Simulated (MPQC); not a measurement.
# Li2Cl2 ((LiCl)2 ring), step by step

Wanted: a single-point energy (triplet Li2Cl2, UB3PW91/def2-SV(P)), then the energy (singlet Li2Cl2, B3PW91/def2-SVP), then the energy (singlet Li2Cl2, B3PW91/def2-TZVP), then the energy (singlet Li2Cl2, B3PW91/def2-TZVPP) of Cl2Li2. 

The results are computed with MPQC 2.3.1.

1 further run of the same task is left out (set aside as unsound or not needed).

## Step 1: The structure to begin with

The species is Li2Cl2 (4 atoms), meant as a triplet with charge 0. Geometry: a GFN2-xTB relaxation, a rough one for these elements and not checked as a minimum. That shape belongs to the parent species and isn't relaxed for this state.

Bond lengths: Li1–Cl2 2.156 Å, Cl2–Li3 2.156 Å, Li1–Cl4 2.156 Å, Li3–Cl4 2.156 Å. Angles: Li1–Cl2–Li3 81.6°, Cl2–Li1–Cl4 98.4°, Cl2–Li3–Cl4 98.4°, Li1–Cl4–Li3 81.6°.

## Step 2: The energy at UB3PW91/def2-SV(P) (run 1)

File input.in:

```
% emacs should use -*- KeyVal -*- mode
molecule<Molecule>: (
    symmetry = c1
    unit = angstrom
    { atoms geometry } = {
        Li [ -0.450950    -0.359120     1.285890 ]
        Cl [ 0.991550    -1.295920    -0.014090 ]
        Li [ 0.451240     0.359310    -1.285760 ]
        Cl [ -0.991830     1.295730     0.013960 ]
    }
)
basis<GaussianBasisSet>: (
    name = "def2-SV(P)"
    molecule = $:molecule
    basisdir = "."
    puream = yes
)
mpqc: (
    checkpoint = no
    savestate = no
    restart = no
    do_energy = yes
    do_gradient = no
    optimize = no
    mole<UKS>: (
        molecule = $:molecule
        basis = $:basis
        total_charge = 0
        multiplicity = 3
        memory = 1000000000
        print_evals = yes
        print_npa = yes
        maxiter = 70
        value_accuracy = 1e-08
        functional<StdDenFunctional>: ( name = "B3PW91" )
        integrator<RadialAngularIntegrator>: ( grid = fine )
        guess_wavefunction<UHF>: (
            molecule = $:molecule
            total_charge = 0
            multiplicity = 3
            memory = 1000000000
            value_accuracy = 1e-3
            basis<GaussianBasisSet>: (
                name = "3-21G"
                molecule = $:molecule
            )
        )
    )
)
```

The basis set def2-SV(P) is read from a file made from the Basis Set Exchange's data (not shown).

On the command line:

```console
$ mpqc -o input.out input.in
```

Output:

```text
MPQC: Massively Parallel Quantum Chemistry
                                   Version 2.3.1

  Using IntegralV3 by default for molecular integrals evaluation

      USCF::init: total charge = 0

      alpha = [ 21 ]
      beta  = [ 19 ]

  USCF::init: total charge = 0

  alpha = [ 21 ]
  beta  = [ 19 ]

  Molecular formula Cl2Li2

  MPQC options:
    matrixkit     = <ReplSCMatrixKit>
    restart       = no
    checkpoint    = no
    savestate     = no
    do_energy     = yes
    do_gradient   = no
    optimize      = no
    write_pdb     = no
    print_mole    = yes
    print_timings = yes

  SCF::compute: energy accuracy = 1.0000000e-08

  nuclear repulsion energy =   98.6182070513

  Projecting guess wavefunction into the present basis set

      SCF::compute: energy accuracy = 1.0000000e-03

      nuclear repulsion energy =   98.6182070513

      Starting from core Hamiltonian guess

      Using symmetric orthogonalization.
      n(basis):            44
      Maximum orthogonalization residual = 4.60746
      Minimum orthogonalization residual = 0.00515709
      Beginning iterations.  Basis is 3-21G.
      iter     1 energy = -923.0081754589 delta = 2.33552e-01
      iter     2 energy = -929.1631464701 delta = 7.27937e-02
      iter     3 energy = -929.3111963592 delta = 2.12938e-02
      iter     4 energy = -929.3306417794 delta = 7.29663e-03
      iter     5 energy = -929.3341970607 delta = 2.92803e-03
      iter     6 energy = -929.3356241730 delta = 1.79211e-03
      iter     7 energy = -929.3366016414 delta = 1.87445e-03
      iter     8 energy = -929.3369805900 delta = 1.06820e-03

      <S^2>exact = 2.000000
      <S^2>      = 2.005718

      total scf energy = -929.3369805900

      Projecting the guess density.

        The number of electrons in the guess density = 21
        Using symmetric orthogonalization.
        n(basis):            54
        Maximum orthogonalization residual = 4.46221
        Minimum orthogonalization residual = 0.0319497
        The number of electrons in the projected density = 20.7531

      Projecting the guess density.

        The number of electrons in the guess density = 19
        The number of electrons in the projected density = 18.9783

  Beginning iterations.  Basis is def2-SV(P).
  Integrated electron density error = 0.003122492669
  iter     1 energy = -934.9344508346 delta = 2.20692e-01
  Integrated electron density error = 0.003804903877
  iter     2 energy = -934.9833519135 delta = 1.02856e-02
  Integrated electron density error = 0.001797093006
  iter     3 energy = -934.9890386225 delta = 2.78395e-03
  Integrated electron density error = 0.001809233204
  iter     4 energy = -934.9897999645 delta = 1.06370e-03
  Integrated electron density error = 0.000427179627
  iter     5 energy = -934.9902610521 delta = 4.55827e-04
  Integrated electron density error = 0.000428013006
  iter     6 energy = -934.9902755628 delta = 1.42176e-04
  Integrated electron density error = 0.000000818679
  iter     7 energy = -934.9897079589 delta = 6.53099e-05
  Integrated electron density error = 0.000000843344
  iter     8 energy = -934.9897097848 delta = 3.90240e-05
  Integrated electron density error = 0.000000860971
  iter     9 energy = -934.9897125381 delta = 4.97363e-05
  Integrated electron density error = 0.000000863697
  iter    10 energy = -934.9897163990 delta = 5.63903e-05
  [... 50 further iterations ...]
  Integrated electron density error = 0.000434655501
  iter    61 energy = -935.0509599154 delta = 2.30430e-04
  Integrated electron density error = 0.000434587083
  iter    62 energy = -935.0509935501 delta = 1.84031e-04
  Integrated electron density error = 0.000434547888
  iter    63 energy = -935.0510143918 delta = 1.40415e-04
  Integrated electron density error = 0.000434454255
  iter    64 energy = -935.0510312887 delta = 1.46482e-04
  Integrated electron density error = -0.000002367362
  iter    65 energy = -935.0504641741 delta = 9.24206e-05
  Integrated electron density error = -0.000002348470
  iter    66 energy = -935.0504664703 delta = 4.50133e-05
  Integrated electron density error = -0.000002348143
  iter    67 energy = -935.0504714540 delta = 5.16136e-05
  Integrated electron density error = -0.000002360900
  iter    68 energy = -935.0504777887 delta = 6.63204e-05
  Integrated electron density error = -0.000002351037
  iter    69 energy = -935.0504816747 delta = 4.43335e-05
  Integrated electron density error = -0.000002341672
  iter    70 energy = -935.0504896913 delta = 8.48488e-05

  <S^2>exact = 2.000000
  <S^2>      = 2.001249

  total scf energy = -935.0504896913
ERROR: SC EXCEPTION RAISED:
terminate called after throwing an instance of 'sc::ToleranceExceeded'
```

Wall time 44 s (1 thread of Arm Neoverse V1, shared host); peak memory 0.52 GiB.

No converged result was reached.

## Step 3: The singlet: a single-point energy at B3PW91/def2-SVP (run 2)

input.in, as its differences from that of step 2:

```diff
@@ -12,3 +12,3 @@
 basis<GaussianBasisSet>: (
-    name = "def2-SV(P)"
+    name = "def2-SVP"
     molecule = $:molecule
@@ -24,3 +24,3 @@
     optimize = no
-    mole<UKS>: (
+    mole<CLKS>: (
         molecule = $:molecule
@@ -28,3 +28,2 @@
         total_charge = 0
-        multiplicity = 3
         memory = 1000000000
@@ -36,6 +35,5 @@
         integrator<RadialAngularIntegrator>: ( grid = fine )
-        guess_wavefunction<UHF>: (
+        guess_wavefunction<CLHF>: (
             molecule = $:molecule
             total_charge = 0
-            multiplicity = 3
             memory = 1000000000
```

The basis set def2-SVP is read from a file made from the Basis Set Exchange's data (not shown).

On the command line:

```console
$ mpqc -o input.out input.in
```

Output (excerpt; [...] marks lines left out):

```text
MPQC: Massively Parallel Quantum Chemistry
[...]
      CLSCF::init: total charge = 0
[...]
      nbasis = 44
[...]
      iter     1 energy = -925.0978086297 delta = 2.35401e-01
[...]
  Integrated electron density error = 0.001998128346
  iter     1 energy = -935.2546953563 delta = 2.19525e-01
  Integrated electron density error = 0.001852560256
  iter     2 energy = -935.2787914471 delta = 1.03519e-02
[...]
  Integrated electron density error = 0.000000727503
  iter     8 energy = -935.2845895114 delta = 8.84083e-06
  Integrated electron density error = 0.000000730011
  iter     9 energy = -935.2845895059 delta = 8.68515e-07
  Integrated electron density error = 0.000000730030
  iter    10 energy = -935.2845895059 delta = 3.20212e-07
  Integrated electron density error = 0.000000730016
  iter    11 energy = -935.2845895057 delta = 1.14067e-07
[...]
  LUMO is    21   A =  -0.021776
  total scf energy = -935.2845895057
Value of the MolecularEnergy: -935.2845895057
[...]
        symmetry = c1
[...]
```

It took 6 s on 1 thread of Arm Neoverse V1, shared host.

Run 3 isn't shown in full; the table further down has it.

## Step 4: The singlet: the energy at B3PW91/def2-TZVPP (run 4)

input.in, as its differences from that of step 3:

```diff
@@ -12,3 +12,3 @@
 basis<GaussianBasisSet>: (
-    name = "def2-SVP"
+    name = "def2-TZVPP"
     molecule = $:molecule
```

The basis set def2-TZVPP is read from a file made from the Basis Set Exchange's data (not shown).

On the command line:

```console
$ mpqc -o input.out input.in
```

Output (excerpt; [...] marks lines left out):

```text
MPQC: Massively Parallel Quantum Chemistry
[...]
      CLSCF::init: total charge = 0
[...]
      nbasis = 44
[...]
      iter     1 energy = -925.0978086297 delta = 2.35401e-01
[...]
  Integrated electron density error = 0.004821276056
  iter     1 energy = -935.0559102856 delta = 6.92396e-02
  Integrated electron density error = 0.001053310742
  iter     2 energy = -935.5939145780 delta = 1.01529e-02
[...]
  Integrated electron density error = -0.000002618857
  iter    16 energy = -935.6077558854 delta = 4.26573e-08
  Integrated electron density error = -0.000002618847
  iter    17 energy = -935.6077558855 delta = 6.93589e-08
  Integrated electron density error = -0.000002618873
  iter    18 energy = -935.6077558855 delta = 9.87084e-08
  Integrated electron density error = -0.000002618837
  iter    19 energy = -935.6077558855 delta = 1.20751e-08
[...]
  LUMO is    21   A =  -0.023591
  total scf energy = -935.6077558855
Value of the MolecularEnergy: -935.6077558855
[...]
        symmetry = c1
[...]
```

It took 59 s on 1 thread of Arm Neoverse V1, shared host; peak memory 0.52 GiB.

## Step 5: All runs side by side

```tsv
run	level	partner	energy (Eh)	wall time
1	UB3PW91/def2-SV(P)	triplet	not converged	44 s
2	B3PW91/def2-SVP	base	-935.284590	6 s
3	B3PW91/def2-TZVP	base	-935.605893	33 s
4	B3PW91/def2-TZVPP	base	-935.607756	59 s
```

## Step 6: Results

| quantity | value |
| --- | --- |
| singlet, run 4: total energy | -935.60776 Eh |
| singlet, run 4: HOMO energy | -7.45 eV |
| singlet, run 4: LUMO energy | -0.64 eV |
| singlet, run 4: HOMO–LUMO gap | 6.81 eV |

What this shows: The HOMO–LUMO gap runs from 6.60 eV (B3PW91/def2-SVP) to 6.81 eV (B3PW91/def2-TZVPP). All runs together took 2.3 min, the longest 59 s. 1 of the 4 runs did not end normally.
